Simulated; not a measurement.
# Be2ZnO3: a trial structure relaxed

The task: take a trial cell of Be2ZnO3 to zero force and stress.

Method: DFT PBE, scalar-relativistic, plane waves, PAW.

## Step 1: The system as given

The structure is tetragonal, space group I4/mmm (No. 139). The conventional cell has a = 2.984 Å, b = 2.984 Å, c = 12.658 Å, α = 90.00°, β = 90.00°, γ = 90.00°. Be (site symmetry 4mm) is surrounded by 6 O at 2.11 Å. Zn (site symmetry 4/mmm) is surrounded by 6 O at 2.11 Å. O (site symmetry 4/mmm) is surrounded by 4 Zn at 2.11 Å and 2 Be at 2.11 Å. O (site symmetry 4mm) is surrounded by 5 Be at 2.11 Å and 1 Zn at 2.11 Å.

Structure file:

```cif
data_structure
_symmetry_space_group_name_H-M 'P 1'
_symmetry_Int_Tables_number 1
_cell_length_a 6.6713
_cell_length_b 6.6713
_cell_length_c 6.6713
_cell_angle_alpha 154.158
_cell_angle_beta 154.158
_cell_angle_gamma 36.870
_cell_volume 56.34
loop_
_atom_site_label
_atom_site_type_symbol
_atom_site_fract_x
_atom_site_fract_y
_atom_site_fract_z
_atom_site_occupancy
Be1 Be 0.83333 0.83333 0.00000 1
Be2 Be 0.16667 0.16667 0.00000 1
Zn1 Zn 0.50000 0.50000 0.00000 1
O1 O 0.00000 0.00000 0.00000 1
O2 O 0.66667 0.66667 0.00000 1
O3 O 0.33333 0.33333 0.00000 1
```

The start is an ordering of an alloy on its end members' structure types: elements ordered on the sites of the ZnO type, Be/Zn on Zn (I4/mmm, No. 139).

## Step 2: The guess as it stands, on a coarse mesh

The input, input.yaml:

```yaml
crystal:
  lattice:
    - [-1.49175753, 1.49175753, 6.32899118]
    - [1.49175753, -1.49175753, 6.32899118]
    - [1.49175753, 1.49175753, -6.32899118]
  atoms:
    - { symbol: Be, position: [0.83333333, 0.83333333, 0.0] }
    - { symbol: Be, position: [0.16666667, 0.16666667, 0.0] }
    - { symbol: Zn, position: [0.5, 0.5, 0.0] }
    - { symbol: O, position: [0.0, 0.0, 0.0] }
    - { symbol: O, position: [0.66666667, 0.66666667, 0.0] }
    - { symbol: O, position: [0.33333333, 0.33333333, 0.0] }
basis:
  ecutwfc: 420
kpoints:
  mp_grid: { grid: [8, 8, 8] }
hamiltonian:
  xc: pbe
scf:
  occupations: { method: gaussian, width: 0.1 }
  lower_state_search: "off"
output:
  forces: true
  stress: true
  eigenvalues: true
```

Run with:

```bash
dft run input.yaml --threads 1 --pin off --max-ram 2560MiB --backend cpu --events-out ev --progress --plain --runs-dir out
```

Standard output, shortened:

```text
Warning: RAYON_NUM_THREADS=1 ignored (pool sized by the plan → 1); use --threads N
[...]
Pseudopotentials: kind: paw
Pseudopotential: Be, paw, valence charge 2, recommended cutoff 420 eV (normal), Be.paw
Pseudopotential: Zn, paw, valence charge 12, recommended cutoff 420 eV (normal), Zn.paw
Pseudopotential: O, paw, valence charge 6, recommended cutoff 420 eV (normal), O.paw
Functional definition: PBE
[...]
Crystal: 6 atoms, lattice volume = 56.337 Å³
Basis set: ecut = 420 eV, 1049 PW (Γ), FFT grids on a1+a3, a2+a3, a3, exchange–correlation on 40×40×90 points (8 copies of the dense FFT grid, shifted against one another)
Bands: 23, of which v1, the nominal top of the filled ones, is band 17 counted from 1 (16 counted from 0)
Symmetry: 16 space group operations
Space group: I4/mmm (ITA 139), of the structure as read, at distance tolerance 3.8e-5 Å
k-points: 59 of 512
[...]
SCF iter   1: F=—  HF=-5208.276368 eV  |F-HF|=—  |Δ(HF+E_count)|=         —  Δρ=2.02e-3  dr2=1.43e-3  ethr=1.77e-3  ⟨swp⟩=5.4  Hψ=6521  notcnv=0
[...]
SCF iter   6: F=-5208.276341 eV  HF=-5208.276341 eV  |F-HF|=3.46e-8  |Δ(HF+E_count)|=   1.54e-7  Δρ=1.04e-5  dr2=5.16e-8  ethr=2.94e-10  ⟨swp⟩=4.9  Hψ=6007  notcnv=0
[...]
SCF converged after 6 iterations
Free energy (F): -5208.276341 eV
[...]
E sigma→0 (E₀):  -5208.276341 eV
Fermi energy:    7.748918 eV
[...]
--- Forces (eV/Å), atoms counted from 1 ---
  atom   1  Be     0.00000000    -0.00000000    -0.31324976
  atom   2  Be     0.00000000    -0.00000000     0.31324976
  atom   3  Zn    -0.00000000    -0.00000000     0.00000000
  atom   4  O      0.00000000     0.00000000     0.00000000
  atom   5  O      0.00000000    -0.00000000     1.41411525
  atom   6  O      0.00000000     0.00000000    -1.41411525
[...]
--- Stress (GPa, compression-positive) ---
      -25.725593      -0.000000      -0.000000
       -0.000000     -25.725593       0.000000
       -0.000000      -0.000000     -25.960488
  P = ⅓ Tr σ = -25.8039 GPa (-258.039 kbar)
--- Band table (eV; the first three rows and the last of 59) ---
  k-point 0: bands = ["-11.6322", "-10.5315", "-10.3198", "0.9050", "1.8613", "2.0053", "2.2578", "2.2578", "2.4355", "3.6439", "4.3545", "4.3545", "4.5170", "4.5170", "5.5636", "5.5636", "5.5704", "8.5735", "12.4090", "12.4215", "15.1493", "16.2388"]
[...]
```

Wall time 3.5 s (1 thread of Arm Neoverse V2, shared host); peak memory 0.34 GiB.

The probe gives pressure -25.8 GPa, largest force 1.41 eV/Å, gap on this mesh 1.67 eV. A guess like this is first relaxed loosely on the coarse mesh.

## Step 3: Rough relaxation on the coarse mesh

Changes to input.yaml since step 2:

```diff
@@ -25 +25,6 @@
   eigenvalues: true
+relax:
+  adjacent_minimum: "off"
+  f_tol: 0.04
+  max_steps: 70
+  cell: { stress_tol: 0.4 }
```

Run with:

```bash
dft run input.yaml --threads 1 --pin off --max-ram 2560MiB --backend cpu --events-out ev --progress --plain --runs-dir out
```

Standard output:

```text
Warning: RAYON_NUM_THREADS=1 ignored (pool sized by the plan → 1); use --threads N
basis.fft_grid_basis auto: the FFT boxes are laid along the combinations [[1, 0, 1], [0, 1, 1], [0, 0, 1]] of the cell's own vectors, 2.984, 2.984 and 6.671 Å long. The dense box has 20×20×45 points. Along the cell's own vectors, as sized, it would have 45×45×45, 5.06 times as many. Of the 16 symmetry operations that the crystal satisfies within crystal.symmetry.tolerance (time reversal apart; of a slab, those that keep its plane) the dense box along the cell's own vectors carries 16, and the one as laid loses 12 of those. basis.fft_grid_basis: typed keeps the cell's own vectors: state it where this run's energies or levels are differenced outside the engine with another run's, or held beside a run that keeps those vectors.
Engine: dft, aarch64-unknown-linux-gnu
[... 5 set-up lines as earlier in the session ...]
  parameter kappa = 0.804
  parameter beta = 0.06672455060314922
  exchange = pbe_x(kappa = kappa, mu = beta*pi^2/3)
  correlation = pbe_c(beta = beta)
Crystal: 6 atoms, lattice volume = 56.337 Å³
Basis set: ecut = 420 eV, 1049 PW (Γ), FFT grids on a1+a3, a2+a3, a3, exchange–correlation on 40×40×90 points (8 copies of the dense FFT grid, shifted against one another)
Bands: 23, of which v1, the nominal top of the filled ones, is band 17 counted from 1 (16 counted from 0)
[... 2 set-up lines as earlier in the session ...]
k-points: 59 of 512
Non-local potential: Be, projectors of the file, l = 0: 2, l = 1: 2, l = 2: 1
Non-local potential: Zn, projectors of the file, l = 0: 2, l = 1: 2, l = 2: 3, l = 3: 1
Non-local potential: O, projectors of the file, l = 0: 2, l = 1: 2, l = 2: 1
PAW form: soft (Blöchl's): semilocal exchange-correlation on the pseudo side does not see the compensation charge
PAW one-centre angular grid: Be, 110 points (default); XC on 64 Gauss nodes
PAW one-centre angular grid: Zn, 590 points (default); XC on 64 Gauss nodes
PAW one-centre angular grid: O, 110 points (default); XC on 64 Gauss nodes
Initial density: superposition of atomic densities (neutral atoms: chi_scale 0, normalization atom), corrected by the library's trained network
Initial wavefunctions: pseudopotential atomic-orbital guess
Functional: x = pbe(κ = 0.804, μ = 0.2195149727645171), c = pbe(β = 0.06672455060314922)
SCF iter   1: F=—  HF=-5208.276369 eV  |F-HF|=—  |Δ(HF+E_count)|=         —  Δρ=2.02e-3  dr2=1.43e-3  ethr=1.77e-3  ⟨swp⟩=5.4  Hψ=6521  notcnv=0
preconditioner: auto → none  [insulator: Δε(μ)=1.700 eV  Ē_g=13.355 eV  σ=0.100 eV  W_gap=1.00  n_scr=12 (ndim 8)  ℏωp=28.8 eV  f_vac=0.000  D(μ)=0.00/eV (n_scr^D=0)  ε∞_Penn≈5.7]
SCF iter   2: F=—  HF=-5208.276329 eV  |F-HF|=—  |Δ(HF+E_count)|=   3.91e-5  Δρ=7.79e-4  dr2=2.12e-4  ethr=4.21e-6  ⟨swp⟩=2.0  Hψ=2806  notcnv=0  defer=2
SCF iter   3: F=—  HF=-5208.276296 eV  |F-HF|=—  |Δ(HF+E_count)|=   3.30e-5  Δρ=4.82e-4  dr2=7.12e-5  ethr=6.24e-7  ⟨swp⟩=2.0  Hψ=2084  notcnv=0  defer=2
SCF iter   4: F=—  HF=-5208.276342 eV  |F-HF|=—  |Δ(HF+E_count)|=   4.55e-5  Δρ=1.79e-4  dr2=1.15e-5  ethr=2.09e-7  ⟨swp⟩=2.0  Hψ=2082  notcnv=0  defer=2
SCF iter   5: F=—  HF=-5208.276341 eV  |F-HF|=—  |Δ(HF+E_count)|=   1.22e-6  Δρ=5.49e-5  dr2=1.18e-6  ethr=3.39e-8  ⟨swp⟩=2.0  Hψ=2011  notcnv=0  defer=2
SCF iter   6: F=-5208.276341 eV  HF=-5208.276341 eV  |F-HF|=3.47e-8  |Δ(HF+E_count)|=   1.55e-7  Δρ=1.04e-5  dr2=5.17e-8  ethr=2.94e-10  ⟨swp⟩=6.1  Hψ=6711  notcnv=0
SCF 1 converged in 6 iterations: F = -5208.276341 eV  dr2 = 5.17e-8
relax step   1: F+E_penalty+E_count = -5208.27634054 eV  Δ(F+E_penalty+E_count) = +0.000e0 eV  max|allowed force component| = 1.414e0 eV/Å  Δτ_max = 0.0000 Å  P = -25.804 GPa  Ω = 56.337 Å³  (6 SCF iters, dr2 threshold 1.00e-7 eV, accepted)
Crystal: 6 atoms, lattice volume = 49.894 Å³
Basis set: ecut = 420 eV, 977 PW (Γ), FFT grids on a1+a3, a2+a3, a3, exchange–correlation on 40×40×90 points (8 copies of the dense FFT grid, shifted against one another)
Initial density: handed on by an earlier stage of this run
Initial wavefunctions: those handed on with the density
iter 1 solved again at ethr=2.40e-4 eV; its pass at ethr=3.10e-3 eV (dr2=8.15e-2 eV) is discarded
SCF iter   1: F=—  HF=-5209.352990 eV  |F-HF|=—  |Δ(HF+E_count)|=         —  Δρ=1.52e-2  dr2=8.05e-2  ethr=2.40e-4  ⟨swp⟩=1.1  Hψ=7609  notcnv=0
preconditioner: auto → none  [insulator: Δε(μ)=2.778 eV  Ē_g=14.708 eV  σ=0.100 eV  W_gap=1.00  n_scr=12 (ndim 8)  ℏωp=30.7 eV  f_vac=0.000  D(μ)=0.00/eV (n_scr^D=0)  ε∞_Penn≈5.3]
SCF iter   2: F=—  HF=-5209.330596 eV  |F-HF|=—  |Δ(HF+E_count)|=   2.24e-2  Δρ=4.95e-3  dr2=6.48e-3  ethr=2.37e-4  ⟨swp⟩=2.0  Hψ=2521  notcnv=0
SCF iter   3: F=—  HF=-5209.328762 eV  |F-HF|=—  |Δ(HF+E_count)|=   1.83e-3  Δρ=2.57e-3  dr2=1.93e-3  ethr=1.90e-5  ⟨swp⟩=2.0  Hψ=2647  notcnv=0  defer=8
SCF iter   4: F=—  HF=-5209.328619 eV  |F-HF|=—  |Δ(HF+E_count)|=   1.44e-4  Δρ=7.75e-4  dr2=1.21e-4  ethr=5.69e-6  ⟨swp⟩=2.1  Hψ=2073  notcnv=0  defer=8
SCF iter   5: F=—  HF=-5209.328882 eV  |F-HF|=—  |Δ(HF+E_count)|=   2.63e-4  Δρ=1.18e-4  dr2=3.49e-6  ethr=3.56e-7  ⟨swp⟩=2.8  Hψ=2523  notcnv=0  defer=8
SCF iter   6: F=-5209.328883 eV  HF=-5209.328883 eV  |F-HF|=1.50e-7  |Δ(HF+E_count)|=   1.01e-6  Δρ=2.20e-5  dr2=1.95e-7  ethr=1.76e-9  ⟨swp⟩=7.9  Hψ=6751  notcnv=0
SCF 2 converged in 6 iterations: F = -5209.328883 eV  dr2 = 1.95e-7
relax step   2: F+E_penalty+E_count = -5209.32888286 eV  Δ(F+E_penalty+E_count) = -1.053e0 eV  max|allowed force component| = 1.195e0 eV/Å  Δτ_max = 0.0981 Å  P = -12.733 GPa  Ω = 49.894 Å³  energy of the carried Pulay correction = +3.181e-2 eV  (6 SCF iters, dr2 threshold 6.00e-7 eV, accepted)
Crystal: 6 atoms, lattice volume = 45.075 Å³
Basis set: ecut = 420 eV, 887 PW (Γ), FFT grids on a1+a3, a2+a3, a3, exchange–correlation on 40×40×90 points (8 copies of the dense FFT grid, shifted against one another)
iter 1 solved again at ethr=6.76e-4 eV; its pass at ethr=3.10e-3 eV (dr2=2.30e-1 eV) is discarded
SCF iter   1: F=—  HF=-5209.814070 eV  |F-HF|=—  |Δ(HF+E_count)|=         —  Δρ=2.47e-2  dr2=2.31e-1  ethr=6.76e-4  ⟨swp⟩=1.3  Hψ=8795  notcnv=0
preconditioner: auto → none  [insulator: Δε(μ)=3.263 eV  Ē_g=15.668 eV  σ=0.100 eV  W_gap=1.00  n_scr=12 (ndim 8)  ℏωp=32.3 eV  f_vac=0.000  D(μ)=0.00/eV (n_scr^D=0)  ε∞_Penn≈5.2]
SCF iter   2: F=—  HF=-5209.736595 eV  |F-HF|=—  |Δ(HF+E_count)|=   7.75e-2  Δρ=8.01e-3  dr2=1.76e-2  ethr=6.76e-4  ⟨swp⟩=2.6  Hψ=2550  notcnv=0
SCF iter   3: F=—  HF=-5209.733247 eV  |F-HF|=—  |Δ(HF+E_count)|=   3.35e-3  Δρ=3.99e-3  dr2=4.02e-3  ethr=5.16e-5  ⟨swp⟩=2.1  Hψ=2812  notcnv=0  defer=27
SCF iter   4: F=—  HF=-5209.731761 eV  |F-HF|=—  |Δ(HF+E_count)|=   1.49e-3  Δρ=1.30e-3  dr2=3.06e-4  ethr=1.18e-5  ⟨swp⟩=2.2  Hψ=2181  notcnv=0  defer=27
SCF iter   5: F=—  HF=-5209.731805 eV  |F-HF|=—  |Δ(HF+E_count)|=   4.33e-5  Δρ=2.00e-4  dr2=7.59e-6  ethr=8.99e-7  ⟨swp⟩=2.1  Hψ=2129  notcnv=0  defer=27
SCF iter   6: F=-5209.731809 eV  HF=-5209.731809 eV  |F-HF|=5.38e-9  |Δ(HF+E_count)|=   4.27e-6  Δρ=1.72e-5  dr2=5.60e-8  ethr=1.76e-9  ⟨swp⟩=9.8  Hψ=8133  notcnv=0
SCF 3 converged in 6 iterations: F = -5209.731809 eV  dr2 = 5.60e-8
relax step   3: F+E_penalty+E_count = -5209.73180891 eV  Δ(F+E_penalty+E_count) = -4.029e-1 eV  max|allowed force component| = 6.136e-1 eV/Å  Δτ_max = 0.1370 Å  P = +9.362 GPa  Ω = 45.075 Å³  energy of the carried Pulay correction = +5.826e-2 eV  (6 SCF iters, dr2 threshold 6.00e-7 eV, accepted)
[... from here on, the SCF cycles and remarks between the steps are left out ...]
relax step   4: F+E_penalty+E_count = -5209.76514820 eV  Δ(F+E_penalty+E_count) = -3.334e-2 eV  max|allowed force component| = 8.067e-1 eV/Å  Δτ_max = 0.0505 Å  P = +1.815 GPa  Ω = 46.525 Å³  energy of the carried Pulay correction = +5.004e-2 eV  (6 SCF iters, dr2 threshold 6.00e-7 eV, accepted)
relax step   5: F+E_penalty+E_count = -5209.78934954 eV  Δ(F+E_penalty+E_count) = -2.420e-2 eV  max|allowed force component| = 1.682e-1 eV/Å  Δτ_max = 0.0262 Å  P = +0.989 GPa  Ω = 46.802 Å³  energy of the carried Pulay correction = +4.849e-2 eV  (6 SCF iters, dr2 threshold 6.00e-7 eV, accepted)
relax step   6: F+E_penalty+E_count = -5209.79198848 eV  Δ(F+E_penalty+E_count) = -2.639e-3 eV  max|allowed force component| = 3.498e-2 eV/Å  Δτ_max = 0.0123 Å  P = -0.008 GPa  Ω = 47.142 Å³  energy of the carried Pulay correction = +4.661e-2 eV  (6 SCF iters, dr2 threshold 6.00e-7 eV, accepted)
relax step   7: F+E_penalty+E_count = -5209.79268698 eV  Δ(F+E_penalty+E_count) = -6.985e-4 eV  max|allowed force component| = 1.327e-2 eV/Å  Δτ_max = 0.0088 Å  P = -0.297 GPa  Ω = 47.276 Å³  energy of the carried Pulay correction = +4.587e-2 eV  (6 SCF iters, dr2 threshold 6.00e-7 eV, accepted)
relax step   8: F+E_penalty+E_count = -5209.79520254 eV  Δ(F+E_penalty+E_count) = -2.516e-3 eV  max|allowed force component| = 2.969e-2 eV/Å  Δτ_max = 0.0127 Å  P = -0.153 GPa  Ω = 47.323 Å³  energy of the carried Pulay correction = +4.561e-2 eV  (6 SCF iters, dr2 threshold 6.00e-7 eV, accepted)
relax step   9: F+E_penalty+E_count = -5209.77527837 eV  Δ(F+E_penalty+E_count) = +1.992e-2 eV  max|allowed force component| = 2.782e-2 eV/Å  Δτ_max = 0.0000 Å  P = -0.922 GPa  Ω = 47.323 Å³  stress off target by 1.08e0 GPa  SCF on the basis re-selected at this cell (its energy is not comparable with the rows above)  (6 SCF iters)
relax step  10: F+E_penalty+E_count = -5209.77722583 eV  Δ(F+E_penalty+E_count) = -1.947e-3 eV  max|allowed force component| = 4.181e-3 eV/Å  Δτ_max = 0.0043 Å  P = +0.045 GPa  Ω = 47.125 Å³  energy of the carried Pulay correction = +1.067e-3 eV  (6 SCF iters, dr2 threshold 6.00e-7 eV, accepted)
iter 1 solved again at ethr=2.05e-7 eV; its pass at ethr=3.10e-3 eV (dr2=6.96e-5 eV) is discarded
SCF iter   1: F=—  HF=-5209.776174 eV  |F-HF|=—  |Δ(HF+E_count)|=         —  Δρ=1.04e-4  dr2=3.53e-7  ethr=2.05e-7  ⟨swp⟩=2.8  Hψ=9668  notcnv=0
preconditioner: auto → none  [insulator: Δε(μ)=2.447 eV  Ē_g=15.107 eV  σ=0.100 eV  W_gap=1.00  n_scr=12 (ndim 8)  ℏωp=31.5 eV  f_vac=0.000  D(μ)=0.00/eV (n_scr^D=0)  ε∞_Penn≈5.4]
SCF iter   2: F=—  HF=-5209.776197 eV  |F-HF|=—  |Δ(HF+E_count)|=   2.31e-5  Δρ=5.16e-5  dr2=8.76e-8  ethr=1.04e-9  ⟨swp⟩=2.0  Hψ=2351  notcnv=0
SCF iter   3: F=—  HF=-5209.776202 eV  |F-HF|=—  |Δ(HF+E_count)|=   4.29e-6  Δρ=7.39e-6  dr2=8.28e-9  ethr=2.58e-10  ⟨swp⟩=2.0  Hψ=2251  notcnv=0
iter 4 did not close the SCF: its close was put off for the readings that it lacked (scf_convergence_deferred on its scf_iter line)
SCF iter   4: F=-5209.776202 eV  HF=-5209.776202 eV  |F-HF|=9.87e-10  |Δ(HF+E_count)|=   5.63e-8  Δρ=1.96e-6  dr2=6.71e-10  ethr=2.44e-11  ⟨swp⟩=2.0  Hψ=2183  notcnv=0
iter 5 did not close the SCF: its close was put off for the readings that it lacked (scf_convergence_deferred on its scf_iter line)
SCF iter   5: F=-5209.776202 eV  HF=-5209.776202 eV  |F-HF|=2.56e-10  |Δ(HF+E_count)|=   1.25e-9  Δρ=7.49e-7  dr2=7.37e-11  ethr=1.97e-12  ⟨swp⟩=2.0  Hψ=2180  notcnv=0
SCF iter   6: F=-5209.776202 eV  HF=-5209.776202 eV  |F-HF|=3.37e-11  |Δ(HF+E_count)|=  2.66e-10  Δρ=2.69e-7  dr2=8.79e-12  ethr=1.00e-12  ⟨swp⟩=2.0  Hψ=3883  notcnv=0
SCF 11 converged in 6 iterations: F = -5209.776202 eV  dr2 = 8.79e-12
relax step  11: F+E_penalty+E_count = -5209.77620166 eV  Δ(F+E_penalty+E_count) = +1.024e-3 eV  max|allowed force component| = 4.314e-3 eV/Å  Δτ_max = 0.0000 Å  P = +0.019 GPa  Ω = 47.125 Å³  stress off target by 2.76e-2 GPa  SCF on the basis re-selected at this cell (its energy is not comparable with the rows above)  (6 SCF iters)
basis re-selected at this cell: Δ(F+E_penalty+E_count) = +1.024e-3 eV, ΔP = -0.026 GPa vs the last step (what re-selecting the basis moved, of the pressure what is left beyond the Pulay correction that the steps carried, after the strain that the cell walked since its last selection, with what the two solves' SCF thresholds leave and, on support functions, any second-order correction that the steps lacked; it is no measure of the basis error at this ecutwfc). This SCF's stress stands 2.76e-2 GPa from its target on what of the cell is left free (relax.cell.stress_tol is 4.00e-1 GPa) and its largest allowed force component is 4.31e-3 eV/Å (relax.f_tol is 4.00e-2 eV/Å): within both
SCF converged after 6 iterations
Free energy (F): -5209.776202 eV
Harris-Foulkes:  -5209.776202 eV  (|F-HF|=3.37e-11)
Internal energy: -5209.776202 eV  (E = F + TS)
E sigma→0 (E₀):  -5209.776202 eV
Fermi energy:    11.013430 eV
--- Per-component energies (eV) ---
  E_band       = 86.173259
  E_kinetic    = 699.667505
  E_local      = -2788.338501  (includes V_loc(G=0)·N_el)
  E_nonlocal   = 774.376226
  E_hartree    = 1147.521417
  E_xc         = -397.855863
  E_vxc        = -376.286740  (∫ρ·V_xc dr)
  E_paw        = -2428.011279  (= ΣΔE_a)
  E_vpaw       = -518.295162  (= ΣTr[D̂ρ^β])
  E_aug_tail   = 0.007065  (compensation charges beyond the density's cutoff)
  E_ewald      = -2217.142773
  E_smearing   = -0.000000  (= −TS)
  E_closure    = -0.000000  (closes the sum)
  Σ components = -5209.776202   (vs F -5209.776202, Δ=0.00e0)
--- Forces (eV/Å), atoms counted from 1 ---
  atom   1  Be     0.00000000     0.00000000     0.00025989
  atom   2  Be    -0.00000000    -0.00000000    -0.00025989
  atom   3  Zn     0.00000000    -0.00000000     0.00000000
  atom   4  O     -0.00000000    -0.00000000    -0.00000000
  atom   5  O      0.00000000     0.00000000    -0.00431429
  atom   6  O     -0.00000000     0.00000000     0.00431429
  max |Σ_I F_I| component: 1.73e-18 eV/Å
--- Stress (GPa, compression-positive) ---
        0.027593      -0.000000       0.000000
       -0.000000       0.027593      -0.000000
       -0.000000      -0.000000       0.001437
  P = ⅓ Tr σ = 0.0189 GPa (0.189 kbar)
--- Band table (eV; the first three rows and the last of 59) ---
  k-point 0: bands = ["-10.8514", "-9.4043", "-8.6772", "2.3168", "3.5717", "3.9307", "4.4557", "4.4557", "4.7630", "5.6725", "5.6725", "5.7985", "6.4874", "6.4874", "7.2645", "7.7037", "7.7037", "12.2314", "15.3797", "16.4465", "19.8560", "19.9738", "21.2568"]
  k-point 1: bands = ["-10.5731", "-9.2044", "-8.6416", "2.4464", "2.9840", "3.6925", "3.7721", "4.2096", "4.9021", "5.2290", "5.4506", "6.1108", "6.3321", "6.6792", "7.2108", "7.4625", "7.5922", "13.5955", "16.3849", "16.5089", "19.3806", "19.9353", "19.9404"]
  k-point 2: bands = ["-9.8256", "-8.7798", "-8.5566", "2.4151", "2.7735", "2.9235", "3.2668", "3.5254", "4.7682", "4.8009", "4.8487", "5.7454", "5.7791", "6.8266", "6.9190", "7.0434", "8.0082", "15.4196", "16.7862", "17.4633", "18.4121", "19.0618", "20.0230"]
  k-point 58: bands = ["-10.6455", "-9.9384", "-8.3158", "2.1311", "3.7620", "3.9306", "4.5810", "4.5810", "4.7630", "5.3064", "5.3064", "6.1967", "6.5571", "6.8896", "6.8896", "7.5518", "7.5518", "13.3255", "14.9383", "15.3607", "19.7560", "21.7417", "22.1646"]
--- Relaxed structure (9 steps of the walk, 9 accepted, 2 SCFs on fresh bases) ---
  F+E_penalty+E_count = -5209.77620166 eV   max|allowed force component| = 4.314e-3 eV/Å   (the final SCF, on the basis selected at the relaxed cell)
  cell:  # Å, volume = 47.1252 Å³
    - [-1.4057339020729438, 1.4057339020729438, 5.961928311136128]
    - [1.4057339020729438, -1.4057339020729438, 5.961928311136128]
    - [1.4057339020729438, 1.4057339020729438, -5.961928311136128]
  atoms:
    - { symbol: Be, position: [0.8178308895715263, 0.8178308895715263, -8.170506016436011e-35] }
    - { symbol: Be, position: [0.18216911042847353, 0.18216911042847353, -9.68417356765757e-35] }
    - { symbol: Zn, position: [0.5, 0.5, 6.381786381947046e-35] }
    - { symbol: O, position: [-5.538934918170951e-19, -5.538934918170951e-19, 7.669797616509166e-36] }
    - { symbol: O, position: [0.6801343706413857, 0.6801343706413857, 4.606047199770506e-35] }
    - { symbol: O, position: [0.31986562935861435, 0.31986562935861435, 4.639925232606779e-35] }
```

Run time: 44 s. Hardware: 1 thread of Arm Neoverse V2, shared host; peak memory 0.36 GiB.

Step by step:

| step | energy from step 1 (eV/cell) | largest force component (eV/Å) | pressure (GPa) | volume (Å³) |
| --- | --- | --- | --- | --- |
| 1 | 0.0000 | 1.4141 | -25.80 | 56.34 |
| 2 | -1.0525 | 1.1953 | -12.73 | 49.89 |
| 3 | -1.4555 | 0.6136 | 9.36 | 45.07 |
| 4 | -1.4888 | 0.8067 | 1.82 | 46.52 |
| 5 | -1.5130 | 0.1682 | 0.99 | 46.80 |
| 6 | -1.5156 | 0.0350 | -0.01 | 47.14 |
| 7 | -1.5163 | 0.0133 | -0.30 | 47.28 |
| 8 | -1.5189 | 0.0297 | -0.15 | 47.32 |
| 9 | -1.4989 | 0.0278 | -0.92 | 47.32 |
| 10 | -1.5009 | 0.0042 | 0.05 | 47.13 |
| 11 | -1.4999 | 0.0043 | 0.02 | 47.13 |

Step 1 is the start. Steps 9, 11 each repeat the geometry before them on a plane-wave basis chosen anew, so the energy can jump there without any move.

Lengths and angles in the start's conventional setting:

|  | before | after | change |
| --- | --- | --- | --- |
| a (Å) | 2.984 | 2.811 | -5.8 % |
| b (Å) | 2.984 | 2.811 | -5.8 % |
| c (Å) | 12.658 | 11.924 | -5.8 % |
| volume (Å³/atom) | 9.39 | 7.85 | -16.4 % |
| shortest distance (Å) | 2.110 | 1.642 | -22.2 % |
| space group (0.01 Å) | I4/mmm | I4/mmm | same |

The run keeps the 16 symmetry operations of the start, so it could not have lowered the symmetry.

[end of part 1 of 2]
